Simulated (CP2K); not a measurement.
# GFN1-xTB run of C2H3AlCl2 (SMILES C=[CH][Al]([Cl])[Cl]), part 2 of 2

CP2K 2026.2.

## Step 3: The distorted shape, same level

The input, mol.inp:

```
&FORCE_EVAL
 METHOD Quickstep
 &DFT
  &QS
   METHOD XTB
   EPS_DEFAULT 1.0E-10
   &XTB
    GFN_TYPE 1
    CHECK_ATOMIC_CHARGES F
   &END
  &END
  &POISSON
   PERIODIC NONE
   POISSON_SOLVER ANALYTIC
  &END
  &SCF
   SCF_GUESS ATOMIC
   EPS_SCF 1.0E-06
   MAX_SCF 150
   ADDED_MOS 2
   &DIAGONALIZATION
    ALGORITHM STANDARD
   &END
   &MIXING
    METHOD DIRECT_P_MIXING
    ALPHA 0.4
   &END
   &SMEAR ON
    METHOD FERMI_DIRAC
    ELECTRONIC_TEMPERATURE [K] 300
   &END
  &END
  &PRINT
   &MOMENTS
    PERIODIC F
    REFERENCE COM
    MAX_MOMENT 1
   &END
   &MO ON
    ENERGIES T
    OCCUPATION_NUMBERS T
    NDIGITS 6
    &EACH
     QS_SCF 0
    &END
    ADD_LAST NUMERIC
   &END
   &HIRSHFELD OFF
   &END
  &END
 &END
 &SUBSYS
  &CELL
   ABC 18.6 20 21.1
   PERIODIC NONE
  &END
  &COORD
   UNIT bohr
   C      1.0882498     0.0362260     2.5952894
   C     -0.1282614    -1.1647837     0.4300317
   Al    -1.1467312     0.5523159    -2.1749444
   Cl    -2.9613293    -1.0832949    -5.2757639
   Cl     0.1872114     4.1315592    -2.6582343
   H      1.7666577    -1.0838751     4.3210345
   H      1.8756609     2.0566853     2.2679907
   H     -0.6162435    -3.4310586     0.9748984
  &END
  &TOPOLOGY
   &CENTER_COORDINATES
   &END
  &END
 &END
 &PRINT
  &FORCES ON
  &END
 &END
&END

&GLOBAL
 PROJECT_NAME mol
 RUN_TYPE ENERGY_FORCE
 PRINT_LEVEL MEDIUM
&END
```

Command:

```
$ OMP_NUM_THREADS=1 cp2k.psmp -i mol.inp -o mol.out
```

What it wrote:

```text
CP2K| version string:                                       CP2K version 2026.2
 CP2K| Input file name                                                   mol.inp

 GLOBAL| Basis set file name                                           BASIS_SET
 GLOBAL| Potential file name                                           POTENTIAL
 GLOBAL| Coordinate file name                                      __STD_INPUT__
 GLOBAL| Method name                                                        CP2K
 GLOBAL| Project name                                                        mol
 GLOBAL| Run type                                                   ENERGY_FORCE
 GLOBAL| FFT library                                                       FFTW3
 GLOBAL| Diagonalization library                                       ScaLAPACK
 GLOBAL| Global print level                                               MEDIUM
 GLOBAL| Total number of message passing processes                             1
 GLOBAL| Number of threads for this process                                    1
 GLOBAL| CPU model name                                                  UNKNOWN

 CELL| Volume [angstrom^3]:                                          7849.200000
 CELL| Vector a [angstrom]:      18.600     0.000     0.000   |a| =    18.600000
 CELL| Vector b [angstrom]:       0.000    20.000     0.000   |b| =    20.000000
 CELL| Vector c [angstrom]:       0.000     0.000    21.100   |c| =    21.100000
 CELL| Angle (b,c), alpha [degree]:                                    90.000000
 CELL| Angle (a,c), beta  [degree]:                                    90.000000
 CELL| Angle (a,b), gamma [degree]:                                    90.000000
 CELL| Numerically orthorhombic:                                             YES
 CELL| Periodicity                                                          NONE

 GENERATE|  Preliminary Number of Bonds generated:                             0
 GENERATE|  Achieved consistency in connectivity generation.

 xTB| Parameter file                                             xTB1_parameters
 xTB| Basis expansion STO-NG                                                   6
 xTB| Basis expansion STO-NG for Hydrogen                                      4
 xTB| Repulsive pair potential accuracy                               0.1000E-09
 xTB| Repulsive enhancement factor                                      0.000000
 xTB| Halogen interaction potential                                            T
 xTB| Halogen interaction potential cutoff radius                         20.000
 xTB| Nonbonded interactions                                                   F
 xTB| vdW potential type:                                              DFTD3(BJ)
 xTB| D3 Dispersion: Parameter                                         dftd3.dat
 xTB| Huckel constants ks kp kd                        1.850     2.250     2.000
 xTB| Huckel constants ksp k2sh                                  2.080     2.850
 xTB| Mataga-Nishimoto exponent                                            2.000
 xTB| Repulsion potential exponent                                         1.500
 xTB| Coordination number scaling kcn(s) kcn(p) kc     0.006    -0.003    -0.005
 xTB| Electronegativity scaling                                           -0.007
 xTB| Halogen potential scaling kxr kx2                          1.300     0.440
 xTB| SCC mixer:                                                       AUTO
 xTB| tblite accuracy:                                                 1.000E+00
 xTB| tblite SCC mixer damping:                                            0.400
 xTB| tblite SCC mixer iterations:                                           250
 xTB| tblite SCC mixer memory:                                               250
 xTB| tblite SCC mixer solver:                                         GVD
 xTB| tblite SCC mixer omega0:                                         1.000E-02
 xTB| tblite SCC mixer min weight:                                     1.000E+00
 xTB| tblite SCC mixer max weight:                                     1.000E+05
 xTB| tblite SCC mixer weight factor:                                  1.000E-02

 vdW POTENTIAL|                                                   Pair Potential
 vdW POTENTIAL|          DFT-D3 (Version 3.1)
 vdW POTENTIAL|          Potential Form: S. Grimme et al, JCP 132: 154104 (2010)
 vdW POTENTIAL|          BJ Damping: S. Grimme et al, JCC 32: 1456 (2011)
 vdW POTENTIAL|          Cutoff Radius [Bohr]:                             15.00
 vdW POTENTIAL|          s6 Scaling Factor:                               1.0000
 vdW POTENTIAL|          a1 Damping Factor:                               0.6300
 vdW POTENTIAL|          s8 Scaling Factor:                               2.4000
 vdW POTENTIAL|          a2 Damping Factor:                               5.0000
 vdW POTENTIAL|          Cutoff for CN calculation:                   0.1000E-05

 ATOMIC KIND INFORMATION

  1. Atomic kind: C                                     Number of atoms:       2

     Orbital Basis Set                                             Carbon_STO-6G

       Number of orbital shell sets:                                           2
       Number of orbital shells:                                               2
       Number of primitive Cartesian functions:                               12
       Number of Cartesian basis functions:                                    4
       Number of spherical basis functions:                                    4
       Norm type:                                                              2

[... 100 lines left out ...]
 PW_GRID|   Bounds   1             -7       7                Points:          15
 PW_GRID|   Bounds   2             -9       8                Points:          18
 PW_GRID|   Bounds   3             -9       8                Points:          18
 PW_GRID| Volume element (a.u.^3)   10.90         Volume (a.u.^3)     52969.0278
 PW_GRID| Grid span                                                    FULLSPACE

 POISSON| Solver                                                        ANALYTIC
 POISSON| Periodicity                                                       NONE

 Extrapolation method: initial_guess

 Number of electrons:                                                         28
 Number of occupied orbitals:                                                 14
 Number of molecular orbitals:                                                16

 Number of orbital functions:                                                 41
 Number of independent orbital functions:                                     41

 SCF WAVEFUNCTION OPTIMIZATION

  Step     Update method      Time    Convergence         Total energy    Change
  ------------------------------------------------------------------------------
     1 P_Mix/Diag. 0.40E+00    0.0     0.22226100       -15.6883620402 -1.57E+01
     2 P_Mix/Diag. 0.40E+00    0.0     0.05574714       -15.6909950018 -2.63E-03
     3 DIIS/Diag.  0.17E-01    0.0     0.02614560       -15.6931072638 -2.11E-03
     4 DIIS/Diag.  0.15E-01    0.0     0.02892881       -15.6963787764 -3.27E-03
     5 DIIS/Diag.  0.12E-01    0.0     0.01303885       -15.6964650445 -8.63E-05
     6 DIIS/Diag.  0.95E-03    0.0     0.00079062       -15.6965765721 -1.12E-04
     7 DIIS/Diag.  0.15E-03    0.0     0.00009725       -15.6965782005 -1.63E-06
     8 DIIS/Diag.  0.24E-04    0.0     0.00002939       -15.6965782137 -1.32E-08
     9 DIIS/Diag.  0.12E-04    0.0     0.00000983       -15.6965782140 -2.34E-10
    10 DIIS/Diag.  0.25E-05    0.0     0.00000664       -15.6965782140 -8.40E-11
    11 DIIS/Diag.  0.43E-05    0.0     0.00000463       -15.6965782140  7.64E-12
    12 DIIS/Diag.  0.67E-06    0.0     0.00000095       -15.6965782141 -1.56E-11

  *** SCF run converged in    12 steps ***

  Core Hamiltonian energy:                                    -15.79808074833332
  Repulsive potential energy:                                   0.09973224057814
  Electronic energy:                                            0.00374377058986
  DFTB3 3rd order energy:                                       0.00130174169219
  Dispersion energy:                                           -0.00327521858321
  Correction for halogen bonding:                               0.00000000000000
  Electronic entropic energy:                                  -0.00000000000000
  Fermi energy:                                                -0.34877756995685

  Total energy:                                               -15.69657821405635
  Total energy (extrapolated to T->0):                        -15.69657821405635

 MULLIKEN POPULATION ANALYSIS

  # Atom   Element   Kind        Atomic population                    Net charge
       1     C          1                 4.015538                     -0.015538
       2     C          1                 4.096963                     -0.096963
       3     Al         2                 2.646885                      0.353115
[... 4 lines of this table left out ...]
       8     H          4                 0.960127                      0.039873
 # Total charge                          28.000000                      0.000000

 TB_DIPOLE| Dipole type                                             non-periodic
 TB_DIPOLE| Ref. Point [Bohr]      17.19910420      19.40299078      18.04464343
 TB_DIPOLE| Moment [a.u.]           0.25543769      -0.33279770       0.96599130
 TB_DIPOLE| Moment [Debye]          0.64925777      -0.84588729       2.45530475
 TB_DIPOLE| Derivative [a.u.]       0.00000000       0.00000000       0.00000000

 MO| EIGENVALUES AND OCCUPATION NUMBERS
 MO|
 MO|  Index      Eigenvalue [a.u.]        Eigenvalue [eV]             Occupation
 MO|      1              -0.926591             -25.213826               2.000000
 MO|      2              -0.914651             -24.888921               2.000000
 MO|      3              -0.649993             -17.687221               2.000000
[... 12 lines of this table left out ...]
 MO|     16              -0.231072              -6.287792               0.000000
 MO| Sum:                                                              28.000000
 MO| E(Fermi):           -0.348778 a.u.         -9.490720 eV
 MO| Band gap:            0.141481 a.u.          3.849897 eV

 ENERGY| Total FORCE_EVAL ( QS ) energy [hartree]            -15.696578214057315

 FORCES| Atomic forces [hartree/bohr]
 FORCES|   Atom     x               y               z               |f|
 FORCES|      1 -9.09685259E-03 -2.47092694E-02 -6.52860462E-02   7.03957992E-02
 FORCES|      2  5.20997582E-02 -6.59446950E-02  1.69021207E-01   1.88762433E-01
 FORCES|      3 -2.63685820E-02  2.69704308E-02 -6.98372694E-02   7.93722272E-02
[... 5 lines of this table left out ...]
 FORCES| Sum     8.32667268E-17 -1.04083409E-16  1.04083409E-16
 FORCES| Total atomic force                                       1.69115522E-16

 MEMORY| Estimated peak process memory [MiB]                                 152

 -------------------------------------------------------------------------------
 ----                             MULTIGRID INFO                            ----
 -------------------------------------------------------------------------------
 total grid count     :          4160              cutoff [a.u.]            1.00

 -------------------------------------------------------------------------------
 -                                                                             -
 -                                T I M I N G                                  -
 -                                                                             -
 -------------------------------------------------------------------------------
 SUBROUTINE                       CALLS  ASD         SELF TIME        TOTAL TIME
                                MAXIMUM       AVERAGE  MAXIMUM  AVERAGE  MAXIMUM
 CP2K                                 1  1.0    0.006    0.006    0.113    0.113
 qs_init_subsys                       1  2.0    0.002    0.002    0.078    0.078
 qs_dispersion_pairpot_init           1  3.0    0.069    0.069    0.069    0.069
 qs_forces                            1  2.0    0.000    0.000    0.028    0.028
 qs_energies                          1  3.0    0.000    0.000    0.027    0.027
 scf_env_do_scf                       1  4.0    0.000    0.000    0.022    0.022
 scf_env_do_scf_inner_loop           12  5.0    0.001    0.001    0.022    0.022
 qs_scf_new_mos                      12  6.0    0.000    0.000    0.018    0.018
 cp_dbcsr_plus_fm_fm_t               14  7.9    0.000    0.000    0.009    0.009
 calculate_dm_sparse                 13  7.0    0.000    0.000    0.009    0.009
 dbcsr_multiply_generic              14  8.9    0.000    0.000    0.007    0.007
 eigensolver                         13  7.0    0.001    0.001    0.004    0.004
 qs_diis_b_step                      11  7.0    0.000    0.000    0.004    0.004
 copy_dbcsr_to_fm                    25  7.4    0.000    0.000    0.004    0.004
 make_m2s                            28  9.9    0.000    0.000    0.003    0.003
 -------------------------------------------------------------------------------

 -------------------------------------------------------------------------------
```

Run time: 0.36 s. Hardware: 1 thread of Arm Neoverse V1, shared host.

## Step 4: Outcome

This closing draws on all 2 parts.

Level: GFN1-xTB.

| quantity | value |
| --- | --- |
| first shape: total energy | -15.74522 Eh |
| first shape: dipole moment (from atomic charges alone) | 2.36 D |
| first shape: HOMO energy | -12.17 eV |
| first shape: LUMO energy | -7.59 eV |
| first shape: HOMO–LUMO gap | 4.59 eV |
| first shape: dispersion energy | -8.50 kJ/mol |
| first shape: largest force on an atom | 0.405 eV/Å |
| distorted shape: total energy | -15.69658 Eh |
| distorted shape: dipole moment (from atomic charges alone) | 2.68 D |
| distorted shape: HOMO energy | -12.44 eV |
| distorted shape: LUMO energy | -8.59 eV |
| distorted shape: HOMO–LUMO gap | 3.85 eV |
| distorted shape: dispersion energy | -8.60 kJ/mol |
| distorted shape: largest force on an atom | 9.707 eV/Å |
| energy change with the atoms displaced | 1.324 eV |

**Reading.** With the atoms displaced the energy rises by 1.32 eV (128 kJ/mol). The first shape isn't relaxed at this level, so the change isn't measured from a minimum. The largest force (first shape) is 0.40 eV/Å: the shape isn't a stationary point for this species at this level. The dipole (first shape) comes from point charges on the atoms alone, without atomic dipoles, so it is partial. The dipole (distorted shape) comes from point charges on the atoms alone, without atomic dipoles, so it is partial.
